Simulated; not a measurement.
# GdOsS3: a trial structure relaxed, part 2 of 2

Aim: relax a trial structure of GdOsS3 and see where it ends.

DFT PBE, scalar-relativistic, plane waves, PAW. Earlier steps stand in the parts before.

**4. Relaxation on the finer mesh**

The end of the coarse run is made exact in the group found at a tolerance of 0.06 Å and reduced to its primitive cell.

The input, input.yaml:

```yaml
crystal:
  lattice:
    - [5.4838426866, 0.0, 0.0]
    - [-2.7419213433, 4.749147077, 0.0]
    - [0.0, 0.0, 5.5938429989]
  atoms:
    - { symbol: Gd, position: [0.0, 0.0, 0.0], spin: -7.52 }
    - { symbol: Os, position: [0.0, 0.0, 0.5], spin: 2.9 }
    - { symbol: S, position: [0.5, 0.0, 0.0] }
    - { symbol: S, position: [0.0, 0.5, 0.0] }
    - { symbol: S, position: [0.5, 0.5, 0.0] }
basis:
  ecutwfc: 420
kpoints:
  mp_grid: { grid: [12, 12, 8] }
hamiltonian:
  xc: pbe
scf:
  occupations: { method: gaussian, width: 0.1 }
output:
  forces: true
  stress: true
  eigenvalues: true
  populations: true
  write_density: true
  write_potential: true
  elf: true
  volumetric_format: npy
magnetization:
  spin_polarized: true
relax:
  adjacent_minimum: "off"
  f_tol: 0.01
  max_steps: 80
  cell: { stress_tol: 0.05 }
```

Run with:

```console
dft run input.yaml --threads 1 --pin off --max-ram 2560MiB --backend cpu --events-out ev --progress --plain --runs-dir out
```

The program printed:

```text
Warning: RAYON_NUM_THREADS=1 ignored (pool sized by the plan → 1); use --threads N
Gd: projections on atomic orbitals take those of the free atom [Kr 4d10] 4f7 5s2 5p6 5d1 6s2, of charge +0.00 (hamiltonian.pseudopotentials.projection_atoms); the dataset's partial waves leave at most 2.5e-4 of an orbital's norm unspanned inside its sphere
[... 10 set-up lines as earlier in the session ...]
Crystal: 5 atoms, lattice volume = 145.684 Å³
Basis set: ecut = 420 eV, 2821 PW (Γ), exchange–correlation on 80×80×80 points (8 copies of the dense FFT grid, shifted against one another)
Bands: 38, of which v1, the nominal top of the filled ones, is band 26 counted from 1 (25 counted from 0)
[... 1 set-up line as earlier in the session ...]
Space group: P6/mmm (ITA 191), of the structure as read, at distance tolerance 5.3e-5 Å
Magnetic group: BNS 191.233 (UNI 1463), of the structure as read, at distance tolerance 5.3e-5 Å
k-points: 95 of 1152
[... 7 set-up lines as earlier in the session ...]
Initial density: superposition of atomic densities (chi_scale 0.1, normalization cell, long waves kept (reshape's long-wave potential 0.01 eV rms))
Starting moments: Σ|m| = 10.42 μB on 2 of 5 sites
[... 2 set-up lines as earlier in the session ...]
SCF iter   1: F=—  HF=-23421.426955 eV  |F-HF|=—  |Δ(HF+E_count)|=         —  Δρ=3.83e-2 (↑2.76e-2 ↓3.83e-2)  dr2=1.61e1  dr2_m=2.37e-1  M=-3.470 μB ∫|m|=10.425 μB  β_m=0.30  ethr=3.10e-3  ⟨swp⟩=6.1  Hψ=28620  notcnv=0
Mixer restart at iter 1: flushing history
preconditioner: auto → Kerker (q_TF=auto, 2.298 Å⁻¹)  [metal: Δε(μ)=0.002 eV  Ē_g=6.346 eV  σ=0.100 eV  W_gap=0.01  n_scr=28 (ndim 8)  ℏωp=18.5 eV  f_vac=0.123  D(μ)=7.57/eV (n_scr^D=70)]
spin=Collinear: Kerker preconditioning applied to the charge; magnetization (m = ρ↑ − ρ↓) channel mixes plain (no charge-response kernel on spin).
SCF iter   2: F=—  HF=-23419.572005 eV  |F-HF|=—  |Δ(HF+E_count)|=    1.85e0  Δρ=2.65e-2 (↑1.73e-2 ↓2.65e-2)  dr2=6.16e0  dr2_m=1.91e-1  M=-3.048 μB ∫|m|=10.721 μB  β_m=0.49  ethr=3.10e-3  ⟨swp⟩=2.8  Hψ=13622  notcnv=0  defer=682
SCF iter   3: F=—  HF=-23418.503693 eV  |F-HF|=—  |Δ(HF+E_count)|=    1.07e0  Δρ=1.06e-2 (↑8.09e-3 ↓1.06e-2)  dr2=1.04e0  dr2_m=3.92e-2  M=-2.990 μB ∫|m|=10.780 μB  β_m=0.54  ethr=3.10e-3  ⟨swp⟩=2.6  Hψ=13263  notcnv=0  defer=725
SCF iter   4: F=—  HF=-23418.483908 eV  |F-HF|=—  |Δ(HF+E_count)|=   1.98e-2  Δρ=6.37e-3 (↑6.14e-3 ↓6.37e-3)  dr2=3.51e-1  dr2_m=1.43e-2  M=-3.009 μB ∫|m|=10.815 μB  β_m=0.77  ethr=2.00e-3  ⟨swp⟩=2.5  Hψ=10601  notcnv=0  defer=740
SCF iter   5: F=—  HF=-23418.616682 eV  |F-HF|=—  |Δ(HF+E_count)|=   1.33e-1  Δρ=3.15e-3 (↑2.85e-3 ↓3.15e-3)  dr2=7.88e-2  dr2_m=5.33e-3  M=-3.094 μB ∫|m|=10.829 μB  β_m=0.88  ethr=6.75e-4  ⟨swp⟩=2.5  Hψ=13284  notcnv=0  defer=737
SCF iter   6: F=—  HF=-23418.618734 eV  |F-HF|=—  |Δ(HF+E_count)|=         —  Δρ=1.41e-3 (↑1.06e-3 ↓1.41e-3)  dr2=1.62e-2  dr2_m=6.26e-4  M=-3.097 μB ∫|m|=10.861 μB  β_m=0.88  ethr=1.51e-4  ⟨swp⟩=2.5  Hψ=12790  notcnv=0  defer=705
Mixer restart at iter 6: flushing history
SCF iter   7: F=—  HF=-23418.631349 eV  |F-HF|=—  |Δ(HF+E_count)|=   1.26e-2  Δρ=1.09e-3 (↑6.09e-4 ↓1.09e-3)  dr2=1.25e-2  dr2_m=3.11e-4  M=-3.088 μB ∫|m|=10.872 μB  β_m=0.94  ethr=3.12e-5  ⟨swp⟩=2.3  Hψ=10337  notcnv=0  defer=703
SCF iter   8: F=—  HF=-23418.636467 eV  |F-HF|=—  |Δ(HF+E_count)|=   5.12e-3  Δρ=4.71e-4 (↑4.47e-4 ↓4.71e-4)  dr2=5.49e-3  dr2_m=1.65e-5  M=-3.088 μB ∫|m|=10.871 μB  β_m=0.97  ethr=2.40e-5  ⟨swp⟩=2.0  Hψ=10412  notcnv=0  defer=703
SCF iter   9: F=—  HF=-23418.640261 eV  |F-HF|=—  |Δ(HF+E_count)|=   3.79e-3  Δρ=8.01e-4 (↑2.84e-4 ↓8.01e-4)  dr2=2.29e-3  dr2_m=2.04e-4  M=-3.095 μB ∫|m|=10.865 μB  β_m=0.86  ethr=1.06e-5  ⟨swp⟩=2.0  Hψ=12077  notcnv=0  defer=703
SCF iter  10: F=—  HF=-23418.640824 eV  |F-HF|=—  |Δ(HF+E_count)|=   5.63e-4  Δρ=4.58e-4 (↑1.91e-4 ↓4.58e-4)  dr2=1.07e-3  dr2_m=7.37e-5  M=-3.097 μB ∫|m|=10.862 μB  β_m=0.93  ethr=4.40e-6  ⟨swp⟩=2.0  Hψ=12516  notcnv=0  defer=699
SCF iter  11: F=—  HF=-23418.641541 eV  |F-HF|=—  |Δ(HF+E_count)|=   7.17e-4  Δρ=1.16e-4 (↑6.19e-5 ↓1.16e-4)  dr2=1.25e-4  dr2_m=2.15e-6  M=-3.098 μB ∫|m|=10.861 μB  β_m=0.91  ethr=2.07e-6  ⟨swp⟩=2.1  Hψ=9857  notcnv=0  defer=692
SCF iter  12: F=—  HF=-23418.641580 eV  |F-HF|=—  |Δ(HF+E_count)|=   3.96e-5  Δρ=5.02e-5 (↑1.84e-5 ↓5.02e-5)  dr2=1.10e-5  dr2_m=7.91e-7  M=-3.097 μB ∫|m|=10.862 μB  β_m=0.96  ethr=2.41e-7  ⟨swp⟩=2.0  Hψ=9193  notcnv=0  defer=690
SCF iter  13: F=—  HF=-23418.641612 eV  |F-HF|=—  |Δ(HF+E_count)|=   3.16e-5  Δρ=1.14e-5 (↑1.14e-5 ↓6.00e-6)  dr2=2.48e-7  dr2_m=6.39e-8  M=-3.098 μB ∫|m|=10.862 μB  β_m=0.98  ethr=2.12e-8  ⟨swp⟩=2.2  Hψ=10342  notcnv=0  defer=688
SCF iter  14: F=—  HF=-23418.641612 eV  |F-HF|=—  |Δ(HF+E_count)|=   4.47e-7  Δρ=2.51e-6 (↑1.95e-6 ↓2.51e-6)  dr2=1.25e-8  dr2_m=4.25e-9  M=-3.098 μB ∫|m|=10.862 μB  β_m=0.99  ethr=4.77e-10  ⟨swp⟩=2.0  Hψ=11461  notcnv=0  defer=688
SCF iter  15: F=-23418.641613 eV  HF=-23418.641613 eV  |F-HF|=4.32e-9  |Δ(HF+E_count)|=   4.35e-8  Δρ=1.51e-6 (↑5.14e-7 ↓1.51e-6)  dr2=1.66e-8  dr2_m=5.63e-10  M=-3.098 μB ∫|m|=10.862 μB  ethr=2.40e-11  ⟨swp⟩=13.9  Hψ=50192  notcnv=0
SCF 1 converged in 15 iterations: F = -23418.641613 eV  dr2 = 1.66e-8
relax step   1: F+E_penalty+E_count = -23418.64161252 eV  Δ(F+E_penalty+E_count) = +0.000e0 eV  max|allowed force component| = 6.048e-31 eV/Å  Δτ_max = 0.0000 Å  P = +0.345 GPa  Ω = 145.684 Å³  (15 SCF iters, dr2 threshold 1.00e-7 eV, accepted)
[... 16 lines left out ...]
relax step   2: F+E_penalty+E_count = -23418.64531905 eV  Δ(F+E_penalty+E_count) = -3.707e-3 eV  max|allowed force component| = 4.207e-30 eV/Å  Δτ_max = 0.0000 Å  P = +0.032 GPa  Ω = 147.234 Å³  energy of the carried Pulay correction = -1.360e-4 eV  (8 SCF iters, dr2 threshold 5.00e-7 eV, accepted)
[... 14 lines left out ...]
relax step   3: F+E_penalty+E_count = -23418.64585048 eV  Δ(F+E_penalty+E_count) = -5.314e-4 eV  max|allowed force component| = 1.670e-28 eV/Å  Δτ_max = 0.0000 Å  P = +0.020 GPa  Ω = 147.651 Å³  energy of the carried Pulay correction = -1.660e-4 eV  (9 SCF iters, dr2 threshold 1.58e-7 eV, accepted)
[... 13 lines left out ...]
relax step   4: F+E_penalty+E_count = -23418.64602223 eV  Δ(F+E_penalty+E_count) = -1.717e-4 eV  max|allowed force component| = 1.671e-28 eV/Å  Δτ_max = 0.0000 Å  P = +0.020 GPa  Ω = 147.651 Å³  stress off target by 2.30e-2 GPa  SCF on the basis re-selected at this cell (its energy is not comparable with the rows above)  (9 SCF iters)
basis re-selected at this cell: Δ(F+E_penalty+E_count) = -1.717e-4 eV, ΔP = +0.001 GPa vs the last step (what re-selecting the basis moved, of the pressure what is left beyond the Pulay correction that the steps carried, after the strain that the cell walked since its last selection, with what the two solves' SCF thresholds leave and, on support functions, any second-order correction that the steps lacked; it is no measure of the basis error at this ecutwfc). This SCF's stress stands 2.30e-2 GPa from its target on what of the cell is left free (relax.cell.stress_tol is 5.00e-2 GPa) and its largest allowed force component is 1.67e-28 eV/Å (relax.f_tol is 1.00e-2 eV/Å): within both
SCF converged after 9 iterations
Magnetization: -3.0896 μB (24.4552 up, 27.5448 down)
Absolute magnetization: 10.8838 μB (∫|ρ↑−ρ↓|, with the PAW one-centre terms)
Spin contamination: 3.8370 ħ² per cell (⟨S²⟩ above its minimum at these occupations)
Per-site moments (μB) at R_I (Å): [(-6.866316424970329, 1.1315202025882096), (2.7145979882907176, 1.168325583311918), (0.12816436776743717, 1.1315202025882096), (0.12816436776744056, 1.1315202025882096), (0.12816436776743945, 1.1315202025882096)]
Free energy (F): -23418.646022 eV
Harris-Foulkes:  -23418.646022 eV  (|F-HF|=3.64e-12)
Internal energy: -23418.618918 eV  (E = F + TS)
E sigma→0 (E₀):  -23418.632470 eV
Entropy (-TS):   -0.027104 eV (-5.421 meV/atom)
Fermi energy:    5.769207 eV
--- Per-component energies (eV) ---
  E_band       = -492.692313
  E_kinetic    = 1281.926681
  E_local      = -5745.381838  (includes V_loc(G=0)·N_el)
  E_nonlocal   = 375.910695
  E_hartree    = 2357.987572
  E_xc         = -786.146464
  E_vxc        = -792.075631  (∫ρ·V_xc dr)
  E_paw        = -17262.396738  (= ΣΔE_a)
  E_vpaw       = -329.047265  (= ΣTr[D̂ρ^β])
  E_aug_tail   = -0.000065  (compensation charges beyond the density's cutoff)
  E_ewald      = -3640.518760
  E_smearing   = -0.027104  (= −TS)
  E_closure    = -0.000000  (closes the sum)
  Σ components = -23418.646022   (vs F -23418.646022, Δ=0.00e0)
--- Forces (eV/Å), atoms counted from 1 ---
  atom   1  Gd     0.00000000    -0.00000000     0.00000000
  atom   2  Os    -0.00000000     0.00000000     0.00000000
  atom   3  S      0.00000000    -0.00000000    -0.00000000
  atom   4  S      0.00000000    -0.00000000     0.00000000
  atom   5  S      0.00000000     0.00000000    -0.00000000
  max |Σ_I F_I| component: 1.35e-28 eV/Å
--- Stress (GPa, compression-positive) ---
        0.023031       0.000000      -0.000000
        0.000000       0.023031      -0.000000
       -0.000000      -0.000000       0.014230
  P = ⅓ Tr σ = 0.0201 GPa (0.201 kbar)
--- Band table (eV; the first three rows and the last of 190) ---
  k-point 0 ↑: bands = ["-80.3934", "-40.3190", "-40.3190", "-39.4550", "-35.0143", "-13.4681", "-13.4681", "-13.4040", "-8.1949", "-5.3219", "-5.3219", "-0.0529", "2.3822", "2.3822", "2.6014", "2.8204", "3.5372", "3.5372", "3.6006", "3.7778", "3.7778", "5.0574", "5.0574", "5.9305", "7.5388", "7.5388", "7.5770", "7.7389", "7.7389", "7.7755", "8.5678", "8.6292", "8.6292", "10.0026", "10.0026", "10.4095", "10.4160", "10.4160"]
[... 3 lines left out ...]
--- Relaxed structure (3 steps of the walk, 3 accepted, 1 SCFs on fresh bases) ---
  F+E_penalty+E_count = -23418.64602223 eV   max|allowed force component| = 1.671e-28 eV/Å   (the final SCF, on the basis selected at the relaxed cell)
  cell:  # Å, volume = 147.6513 Å³
    - [5.486158558003441, 0.0, 0.0]
    - [-2.7430792790017207, 4.751152680420383, 0.0]
    - [0.0, 0.0, 5.664608888785057]
  atoms:
    - { symbol: Gd, position: [1.224604213882765e-35, 4.535830426204138e-36, 0.0] }
    - { symbol: Os, position: [-1.1139995008850433e-35, 4.773446688345216e-36, 0.5000000000000001] }
    - { symbol: S, position: [0.5, 1.499094596041158e-35, 0.0] }
    - { symbol: S, position: [0.0, 0.5, 0.0] }
    - { symbol: S, position: [0.5, 0.5, 0.0] }
--- Löwdin populations: 5 sites ---
  site symbol       q [e]    m [muB]
     0     Gd     17.9235    -7.0145
     1     Os     15.6162     3.4786
     2      S      6.0962     0.1495
     3      S      6.0962     0.1495
     4      S      6.0962     0.1495
  spilling = 0.003304 (of n_electrons = 52.000000)
```

Run time: 4.7 min. Hardware: 1 thread of Arm Neoverse V2, shared host; peak memory 0.97 GiB.

Step by step:

| step | E - E(step 1) (eV/cell) | largest force component (eV/Å) | pressure (GPa) | volume (Å³) |
| --- | --- | --- | --- | --- |
| 1 | 0.0000 | 0.0000 | 0.35 | 145.68 |
| 2 | -0.0037 | 0.0000 | 0.03 | 147.23 |
| 3 | -0.0042 | 0.0000 | 0.02 | 147.65 |
| 4 | -0.0044 | 0.0000 | 0.02 | 147.65 |

Step 1 is the start. Step 4 repeats the geometry before it on a plane-wave basis chosen anew for that cell, so its energy need not be comparable with the rows above.

|  | before | after | change |
| --- | --- | --- | --- |
| a (Å) | 5.484 | 5.486 | 0.0 % |
| b (Å) | 5.484 | 5.486 | 0.0 % |
| c (Å) | 5.594 | 5.665 | +1.3 % |
| volume (Å³/atom) | 29.14 | 29.53 | +1.4 % |
| shortest distance (Å) | 2.742 | 2.743 | 0.0 % |
| space group (0.01 Å) | P6/mmm | P6/mmm | same |

The run keeps the 24 symmetry operations of the start, so it could not have lowered the symmetry.

Site by site:

```tsv
atom	moment in the atom's sphere (μB)	Löwdin electrons
Gd1	-6.87	17.92
Os2	2.71	15.62
S3	0.13	6.10
S4	0.13	6.10
S5	0.13	6.10
```

The Löwdin counts miss 0.17 of the 52 electrons, which the atomic orbitals do not span, so they are no charges.

Density in a lattice plane of the grid's cell (edges 5.49 and 5.66 Å, at 0.000 of the third edge), which holds Gd and Os and S.

Ten even steps from ' ' (0.00 e/Å³) to '@' (13.73 e/Å³):
```
%%**==::                                  ::==**
----::                                      ::--
....                                          ..
                                                
                                                
                                                
....                                          ..
----::..                                  ..::--
++++--..                                  ..--++
++++==::                                  ::==++
++++--..                                  ..--++
----::..                                  ..::--
....                                          ..
                                                
                                                
                                                
....                                          ..
----::                                      ::--
%%**==::                                  ::==**
@@%%++::                                  ::++%%
```
Columns run along the first of these edges and rows up along the second, over one cell in 24 and 20 even steps from the bottom left corner. Atoms in the plane (fractional): Gd at (0.00, 0.00), Os at (1.00, 0.50), S at (0.50, 0.00).

ELF in the same plane.

Ten even steps from ' ' (0.01) to '@' (0.91):
```
++##%%%%++::..**@@@@%%==::==%%@@@@**..::++%%%%##
@@@@%%##--....++%%@@@@@@@@@@@@@@%%++....--##%%@@
####**--..  ..==##@@@@@@@@@@@@@@##==..  ..--**##
----::....  ..::++##@@@@@@@@@@##++::..  ....::--
::::::::::......::==**##%%##**==::......::::::::
----======--::..  ..::======::..  ..::--======--
============--..      ......      ..--==========
******++==----::..              ..::----==++****
++**##**==----::..              ..::----==**##**
--++##**==----::..              ..::----==**##++
++**##**==----::..              ..::----==**##**
******++==----::..              ..::----==++****
============--..      ......      ..--==========
----======--::..  ..::======::..  ..::--======--
::::::::::......::==**##%%##**==::......::::::::
----::....  ..::++##@@@@@@@@@@##++::..  ....::--
####**--..  ..==##@@@@@@@@@@@@@@##==..  ..--**##
@@@@%%##--....++%%@@@@@@@@@@@@@@%%++....--##%%@@
++##%%%%++::..**@@@@%%==::==%%@@@@**..::++%%%%##
  ==%%%%**::::**@@@@**..  ..**@@@@**::::**%%%%==
```
Columns run along the first of these edges and rows up along the second, over one cell in 24 and 20 even steps from the bottom left corner. Atoms in the plane (fractional): Gd at (0.00, 0.00), Os at (1.00, 0.50), S at (0.50, 0.00).

Both are smooth fields of the valence electrons: close to the nuclei they are not physical.

Spin density (up less down) in a lattice plane of the grid's cell (edges 5.49 and 5.66 Å, at 0.000 of the third edge), which holds Gd and Os and S.

Ten even steps from ' ' (-15.24 e/Å³) to '@' (0.82 e/Å³):
```
--==##%%@@@@@@@@@@@@@@@@@@@@@@@@@@@@@@@@@@%%##==
##%%%%@@@@@@@@@@@@@@@@@@@@@@@@@@@@@@@@@@@@@@%%%%
@@@@@@@@@@@@@@@@@@@@@@@@@@@@@@@@@@@@@@@@@@@@@@@@
@@@@@@@@@@@@@@@@@@@@@@@@@@@@@@@@@@@@@@@@@@@@@@@@
@@@@@@@@@@@@@@@@@@@@@@@@@@@@@@@@@@@@@@@@@@@@@@@@
@@@@@@@@@@@@@@@@@@@@@@@@@@@@@@@@@@@@@@@@@@@@@@@@
@@@@@@@@@@@@@@@@@@@@@@@@@@@@@@@@@@@@@@@@@@@@@@@@
@@@@@@@@@@@@@@@@@@@@@@@@@@@@@@@@@@@@@@@@@@@@@@@@
@@@@@@@@@@@@@@@@@@@@@@@@@@@@@@@@@@@@@@@@@@@@@@@@
@@@@@@@@@@@@@@@@@@@@@@@@@@@@@@@@@@@@@@@@@@@@@@@@
@@@@@@@@@@@@@@@@@@@@@@@@@@@@@@@@@@@@@@@@@@@@@@@@
@@@@@@@@@@@@@@@@@@@@@@@@@@@@@@@@@@@@@@@@@@@@@@@@
@@@@@@@@@@@@@@@@@@@@@@@@@@@@@@@@@@@@@@@@@@@@@@@@
@@@@@@@@@@@@@@@@@@@@@@@@@@@@@@@@@@@@@@@@@@@@@@@@
@@@@@@@@@@@@@@@@@@@@@@@@@@@@@@@@@@@@@@@@@@@@@@@@
@@@@@@@@@@@@@@@@@@@@@@@@@@@@@@@@@@@@@@@@@@@@@@@@
@@@@@@@@@@@@@@@@@@@@@@@@@@@@@@@@@@@@@@@@@@@@@@@@
##%%%%@@@@@@@@@@@@@@@@@@@@@@@@@@@@@@@@@@@@@@%%%%
--==##%%@@@@@@@@@@@@@@@@@@@@@@@@@@@@@@@@@@%%##==
  ::**%%@@@@@@@@@@@@@@@@@@@@@@@@@@@@@@@@@@%%**::
```
Columns run along the first of these edges and rows up along the second, over one cell in 24 and 20 even steps from the bottom left corner. Atoms in the plane (fractional): Gd at (0.00, 0.00), Os at (1.00, 0.50), S at (0.50, 0.00).

Maxima of ELF outside the ion cores: 0.92 beside S, off the lines to its neighbours, 0.8 Å from S.

**5. A run with other settings**

The input, input.yaml:

```yaml
crystal:
  lattice:
    - [5.486158558, 0.0, 0.0]
    - [-2.743079279, 4.7511526804, 0.0]
    - [0.0, 0.0, 5.6646088888]
  atoms:
    - { symbol: Gd, position: [0.0, 0.0, 0.0], spin: -7.52 }
    - { symbol: Os, position: [0.0, 0.0, 0.5], spin: 2.9 }
    - { symbol: S, position: [0.5, 0.0, 0.0] }
    - { symbol: S, position: [0.0, 0.5, 0.0] }
    - { symbol: S, position: [0.5, 0.5, 0.0] }
basis:
  ecutwfc: 420
kpoints:
  mp_grid: { grid: [12, 12, 8] }
hamiltonian:
  xc: pbe
  hubbard: { sites: [{ species: Os, l: d, u_eff: 40.0 }] }
scf:
  occupations: { method: gaussian, width: 0.1 }
  max_iter: 60
output:
  forces: true
  eigenvalues: true
  stress: true
magnetization:
  spin_polarized: true
```

Run with:

```console
dft run input.yaml --threads 1 --pin off --max-ram 2560MiB --backend cpu --events-out ev --progress --plain --runs-dir out
```

The program printed, shortened:

```text
Warning: RAYON_NUM_THREADS=1 ignored (pool sized by the plan → 1); use --threads N
Gd: projections on atomic orbitals take those of the free atom [Kr 4d10] 4f7 5s2 5p6 5d1 6s2, of charge +0.00 (hamiltonian.pseudopotentials.projection_atoms); the dataset's partial waves leave at most 2.5e-4 of an orbital's norm unspanned inside its sphere
Os: projections on atomic orbitals take those of the free atom [Kr 4d10 4f14] 5s2 5p6 5d6 6s2, of charge +0.00 (hamiltonian.pseudopotentials.projection_atoms); the dataset's partial waves leave at most 7.8e-5 of an orbital's norm unspanned inside its sphere
S: projections on atomic orbitals take those of the free atom [Ne] 3s2 3p4, of charge +0.00 (hamiltonian.pseudopotentials.projection_atoms); the dataset's partial waves leave at most 1.6e-7 of an orbital's norm unspanned inside its sphere
[...]
[... 1 set-up line as earlier in the session ...]
[...]
Per-site moments (μB) at R_I (Å): [(-6.857995467310868, 1.1315202025854274), (4.331218947902885, 1.1683255833150001), (-0.0008890910862742426, 1.1315202025854274), (-0.0008890910862730829, 1.1315202025854274), (-0.0008890910862747693, 1.1315202025854274)]
Free energy (F): -23412.231916 eV
[...]
E sigma→0 (E₀):  -23412.227383 eV
Entropy (-TS):   -0.009066 eV (-1.813 meV/atom)
Fermi energy:    7.378357 eV
[...]
--- Forces (eV/Å), atoms counted from 1 ---
  atom   1  Gd    -0.00000000    -0.00000000     0.00000000
  atom   2  Os     0.00000000     0.00000000     0.00000000
  atom   3  S     -0.00000000     0.00000000    -0.00000000
  atom   4  S     -0.00000000     0.00000000     0.00000000
  atom   5  S      0.00000000     0.00000000    -0.00000000
[...]
--- Stress (GPa, compression-positive) ---
       -0.032316       0.000000      -0.000000
        0.000000      -0.032316      -0.000000
       -0.000000      -0.000000      20.942755
  P = ⅓ Tr σ = 6.9594 GPa (69.594 kbar)
--- Band table (eV; the first three rows and the last of 190) ---
[...]
Occupation matrices written to <dir>
```

Run time: 96 s. Hardware: 1 thread of Arm Neoverse V2, shared host; peak memory 1.2 GiB.

**6. Can this result be trusted?**

The run converged and reported no error, with warnings (filled band counts differ across k points). Convergence says nothing about whether the input makes sense.

The suspect setting: hamiltonian.hubbard.sites is [{species: Os, l: d, u_eff: 40.0}]. A U of this value distorts the shell's occupations and the levels near the Fermi energy.

The way back: delete hamiltonian.hubbard.sites.

```tsv
run	ending	energy change	pressure (GPa)	gap (eV)	abs. moment (μB)	force (eV/Å)	cycles	time
step 4	converged	0	0.0	0.00	10.88	0.00	-	4.7 min
altered	converged	+1.28 eV/atom (U changed: no physical gain or loss)	7.0	0.00	12.14	0.00	15	96 s
```

Changing the Hubbard U moves the energy by +1.28 eV/atom, and the pressure goes from 0.0 to 7.0 GPa and the absolute moment goes from 10.88 to 12.14 μB. The U term adds an energy of its own, so the shift says nothing about which run is better. U shifts the shell's levels, filled ones down and empty ones up and enlarges the moments.

**7. What came out**

The summary covers parts 1 to 2. Changes of volume or cell count from the first structure of part 1.

| quantity | value |
| --- | --- |
| symmetry at the end (tolerance 0.05 Å) | space group P6/mmm (No. 191) |
| conventional cell | a = 5.486 Å, b = 5.486 Å, c = 5.665 Å, α = 90.00°, β = 90.00°, γ = 120.00° |
| volume | 29.53 Å³/atom |
| energy over the elements | +0.86 eV/atom |
| gap on the mesh | none (metal) |
| total moment | -3.09 μB/cell |

**Reading.** The space group P6/mmm (No. 191) is kept, and the volume per atom grows by 20.2 % from the first guess. The formation energy is positive, so the separate elements lie lower. No finished test with a distortion of lower symmetry is shown, so the end may be a saddle point. Spin-orbit coupling is left out for Gd, Os. The open f shell has no Hubbard U here, which places its levels poorly. Other magnetic orders were not searched.
